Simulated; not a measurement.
# Os2W: one candidate of a structure search, part 2 of 2

Aim: relax a trial structure of Os2W and see where it ends.

DFT PBE, scalar-relativistic, plane waves, PAW. The steps go on from the part before.

## (5) Full relaxation

The end of the coarse run is made exact in the group found at a tolerance of 0.06 Å and reduced to its primitive cell.

input.yaml

```yaml
crystal:
  lattice:
    - [0.0, 2.9835217907, 2.9835217907]
    - [2.9835217907, 0.0, 2.9835217907]
    - [2.9835217907, 2.9835217907, 0.0]
  atoms:
    - { symbol: Os, position: [0.25, 0.25, 0.25] }
    - { symbol: Os, position: [0.75, 0.75, 0.75] }
    - { symbol: W, position: [0.0, 0.0, 0.0] }
basis:
  ecutwfc: 420
kpoints:
  mp_grid: { grid: [14, 14, 14] }
hamiltonian:
  xc: pbe
scf:
  occupations: { method: gaussian, width: 0.1 }
output:
  forces: true
  stress: true
  eigenvalues: true
  write_density: true
  write_potential: true
  elf: true
  volumetric_format: npy
relax:
  adjacent_minimum: "off"
  f_tol: 0.01
  max_steps: 80
  cell: { stress_tol: 0.05 }
```

Command:

```sh
dft run input.yaml --threads 1 --pin off --max-ram 2560MiB --backend cpu --events-out ev --progress --plain --runs-dir out
```

What it wrote (excerpt; [...] marks lines left out):

```text
Warning: RAYON_NUM_THREADS=1 ignored (pool sized by the plan → 1); use --threads N
[...]
Pseudopotentials: kind: paw
Pseudopotential: Os, paw, valence charge 16, recommended cutoff 420 eV (normal), Os.paw
Pseudopotential: W, paw, valence charge 14, recommended cutoff 420 eV (normal), W.paw
Functional definition: PBE
[...]
Crystal: 3 atoms, lattice volume = 53.115 Å³
Basis set: ecut = 420 eV, 1037 PW (Γ), exchange–correlation on 60×60×60 points (8 copies of the dense FFT grid, shifted against one another)
Bands: 28, of which v1, the nominal top of the filled ones, is band 23 counted from 1 (22 counted from 0)
Symmetry: 48 space group operations
Space group: Fm-3m (ITA 225), of the structure as read, at distance tolerance 3.8e-5 Å
k-points: 104 of 2744
[...]
SCF iter   1: F=—  HF=-33151.999791 eV  |F-HF|=—  |Δ(HF+E_count)|=         —  Δρ=5.37e-3  dr2=1.57e-2  ethr=1.77e-3  ⟨swp⟩=5.7  Hψ=10889  notcnv=0
[...]
  atom   3  W     -0.00000000     0.00000000     0.00000000
[...]
--- Stress (GPa, compression-positive) ---
       -0.000713       0.000000       0.000000
        0.000000      -0.000713       0.000000
        0.000000       0.000000      -0.000713
  P = ⅓ Tr σ = -0.0007 GPa (-0.007 kbar)
--- Band table (eV; the first three rows and the last of 104) ---
[...]
--- Relaxed structure (3 steps of the walk, 2 accepted, 1 SCFs on fresh bases) ---
  F+E_penalty+E_count = -33152.00109969 eV   max|allowed force component| = 7.546e-17 eV/Å   (the final SCF, on the basis selected at the relaxed cell)
  cell:  # Å, volume = 53.0596 Å³
    - [6.114446439474708e-34, 2.9824823198382377, 2.9824823198382377]
    - [2.9824823198382377, -7.643058049343385e-35, 2.9824823198382377]
    - [2.9824823198382377, 2.9824823198382377, -2.8024546180925743e-34]
  atoms:
    - { symbol: Os, position: [0.24999999999999997, 0.24999999999999997, 0.24999999999999997] }
    - { symbol: Os, position: [0.75, 0.75, 0.75] }
    - { symbol: W, position: [-9.012543356891802e-36, -5.377277619133509e-36, 8.970517163391706e-36] }
```

Run time: 31 s. Hardware: 1 thread of Arm Neoverse V1, shared host; peak memory 0.42 GiB.

Relaxation path:

| step | energy from step 1 (eV/cell) | largest force component (eV/Å) | pressure (GPa) | volume (Å³) |
| --- | --- | --- | --- | --- |
| 1 | 0.0000 | 0.0000 | -0.28 | 53.12 |
| 2 | 0.0000 | 0.0000 | 0.51 | 52.96 |
| 3 | -0.0001 | 0.0000 | 0.00 | 53.06 |
| 4 | 0.0000 | 0.0000 | 0.00 | 53.06 |

Step 1 is the start. Step 4 repeats the geometry before it on a plane-wave basis chosen anew for that cell, so its energy need not be comparable with the rows above. Step 2 was tried and not accepted.

Lengths and angles in the start's conventional setting:

|  | before | after | change |
| --- | --- | --- | --- |
| a (Å) | 5.967 | 5.965 | 0.0 % |
| b (Å) | 5.967 | 5.965 | 0.0 % |
| c (Å) | 5.967 | 5.965 | 0.0 % |
| volume (Å³/atom) | 17.71 | 17.69 | -0.1 % |
| shortest distance (Å) | 2.584 | 2.583 | 0.0 % |
| space group (0.01 Å) | Fm-3m | Fm-3m | same |

The run keeps the 48 symmetry operations of the start, so it could not have lowered the symmetry.

The maps below are laid out on this run's own conventional cell (a, b, c = 5.965, 5.965, 5.965 Å).

Density in a lattice plane of the grid's cell (edges 5.96 and 5.96 Å, at 0.250 of the third edge), which holds Os.

Ten even steps from '0' (0.18 e/Å³) to '9' (7.83 e/Å³):
```
000000000000000000000000
000001110000000001110000
000024542000000024542000
000258985200000258985200
000279997200000279997200
000258985200000258985200
000024542000000024542000
000001110000000001110000
000000000000000000000000
000000000000000000000000
000000000000000000000000
000001110000000001110000
000024542000000024542000
000258985200000258985200
000279997200000279997200
000258985200000258985200
000024542000000024542000
000001110000000001110000
000000000000000000000000
000000000000000000000000
```
Columns run along the first of these edges and rows up along the second, over one cell in 24 and 20 even steps from the bottom left corner. Atoms in the plane (fractional): Os at (0.25, 0.25), Os at (0.75, 0.75), Os at (0.25, 0.75), Os at (0.75, 0.25).

ELF in the same plane.

Values, 12 rows by 12 columns:
```
0.34 0.35 0.29 0.26 0.29 0.35 0.34 0.35 0.29 0.26 0.29 0.35
0.42 0.29 0.60 0.64 0.60 0.29 0.42 0.29 0.60 0.64 0.60 0.29
0.41 0.26 0.64 0.25 0.64 0.26 0.41 0.26 0.64 0.25 0.64 0.26
0.42 0.29 0.60 0.64 0.60 0.29 0.42 0.29 0.60 0.64 0.60 0.29
0.34 0.35 0.29 0.26 0.29 0.35 0.34 0.35 0.29 0.26 0.29 0.35
0.21 0.34 0.42 0.41 0.42 0.34 0.21 0.34 0.42 0.41 0.42 0.34
0.34 0.35 0.29 0.26 0.29 0.35 0.34 0.35 0.29 0.26 0.29 0.35
0.42 0.29 0.60 0.64 0.60 0.29 0.42 0.29 0.60 0.64 0.60 0.29
0.41 0.26 0.64 0.25 0.64 0.26 0.41 0.26 0.64 0.25 0.64 0.26
0.42 0.29 0.60 0.64 0.60 0.29 0.42 0.29 0.60 0.64 0.60 0.29
0.34 0.35 0.29 0.26 0.29 0.35 0.34 0.35 0.29 0.26 0.29 0.35
0.21 0.34 0.42 0.41 0.42 0.34 0.21 0.34 0.42 0.41 0.42 0.34
```
Columns run along the first of these edges and rows up along the second, over one cell in 12 and 12 even steps from the bottom left corner. Atoms in the plane (fractional): Os at (0.25, 0.25), Os at (0.75, 0.75), Os at (0.25, 0.75), Os at (0.75, 0.25).

Both are smooth fields of the valence electrons: close to the nuclei they are not physical.

The highest ELF values outside the cores: 0.47 between the atoms, 1.6 Å from Os.

## (6) Changing settings: ecutwfc 40.4 Ry

input.yaml, as its differences from that of step 5:

```diff
@@ -10,3 +10,3 @@
 basis:
-  ecutwfc: 420
+  ecutwfc: "40.4 Ry"
 kpoints:
@@ -19,8 +19,4 @@
   forces: true
+  eigenvalues: true
   stress: true
-  eigenvalues: true
-  write_density: true
-  write_potential: true
-  elf: true
-  volumetric_format: npy
 relax:
```

Command:

```sh
dft run input.yaml --threads 1 --pin off --max-ram 2560MiB --backend cpu --events-out ev --progress --plain --runs-dir out
```

What it wrote (excerpt; [...] marks lines left out):

```text
Warning: RAYON_NUM_THREADS=1 ignored (pool sized by the plan → 1); use --threads N
[...]
Pseudopotentials: kind: paw
Pseudopotential: Os, paw, valence charge 16, recommended cutoff 420 eV (normal), Os.paw
Pseudopotential: W, paw, valence charge 14, recommended cutoff 420 eV (normal), W.paw
Functional definition: PBE
[...]
Crystal: 3 atoms, lattice volume = 53.115 Å³
Basis set: ecut = 549.6700021689576 eV, 1471 PW (Γ), exchange–correlation on 72×72×72 points (8 copies of the dense FFT grid, shifted against one another)
Bands: 28, of which v1, the nominal top of the filled ones, is band 23 counted from 1 (22 counted from 0)
Symmetry: 48 space group operations
Space group: Fm-3m (ITA 225), of the structure as read, at distance tolerance 3.8e-5 Å
k-points: 104 of 2744
[...]
  atom   2  Os     0.00000000     0.00000000    -0.00000000
  atom   3  W     -0.00000000     0.00000000     0.00000000
[...]
--- Stress (GPa, compression-positive) ---
       -0.001475       0.000000       0.000000
        0.000000      -0.001475       0.000000
        0.000000       0.000000      -0.001475
  P = ⅓ Tr σ = -0.0015 GPa (-0.015 kbar)
--- Band table (eV; the first three rows and the last of 104) ---
[...]
--- Relaxed structure (3 steps of the walk, 2 accepted, 1 SCFs on fresh bases) ---
  F+E_penalty+E_count = -33152.00768279 eV   max|allowed force component| = 4.163e-17 eV/Å   (the final SCF, on the basis selected at the relaxed cell)
  cell:  # Å, volume = 53.0549 Å³
    - [-1.528611609868677e-34, 2.982395303925056, 2.982395303925056]
    - [2.982395303925056, -1.0190744065791179e-34, 2.982395303925056]
    - [2.982395303925056, 2.982395303925056, 7.643058049343384e-35]
  atoms:
    - { symbol: Os, position: [0.25, 0.25, 0.25] }
    - { symbol: Os, position: [0.75, 0.75, 0.75] }
    - { symbol: W, position: [-1.733754566349627e-36, 8.843185633449174e-36, -5.4390639599414105e-36] }
```

Run time: 50 s. Hardware: 1 thread of Arm Neoverse V1, shared host; peak memory 0.48 GiB.

| run | ending | energy change | pressure (GPa) | gap (eV) | force (eV/Å) | cycles | time |
| --- | --- | --- | --- | --- | --- | --- | --- |
| step 5 | converged | 0 | 0.0 | 0.00 | 0.00 | - | 31 s |
| variant | converged | -2.2 meV/atom | 0.0 | 0.00 | 0.00 | - | 50 s |

Changing the cutoff moves the energy by -2.2 meV/atom. More plane waves (549.67 against 420 eV) lower the energy, so the reference carries about that much basis error.

## (7) What came out

What follows sums up all 2 parts. Changes of volume or cell count from the first structure of part 1.

```
                              quantity                                                                      value
symmetry at the end (tolerance 0.05 Å)                                                space group Fm-3m (No. 225)
                     conventional cell  a = 5.965 Å, b = 5.965 Å, c = 5.965 Å, α = 90.00°, β = 90.00°, γ = 90.00°
                                volume                                                              17.69 Å³/atom
              energy over the elements                                                              +0.64 eV/atom
                       gap on the mesh                                                               none (metal)
```

**Reading.** The space group Fm-3m (No. 225) is kept, and the volume per atom shrinks by 0.8 % from the first guess. With a positive formation energy it can't be a ground state. No finished test with a distortion of lower symmetry is shown, so the end may be a saddle point. Spin-orbit coupling is left out for Os, W. Other magnetic orders were not searched.
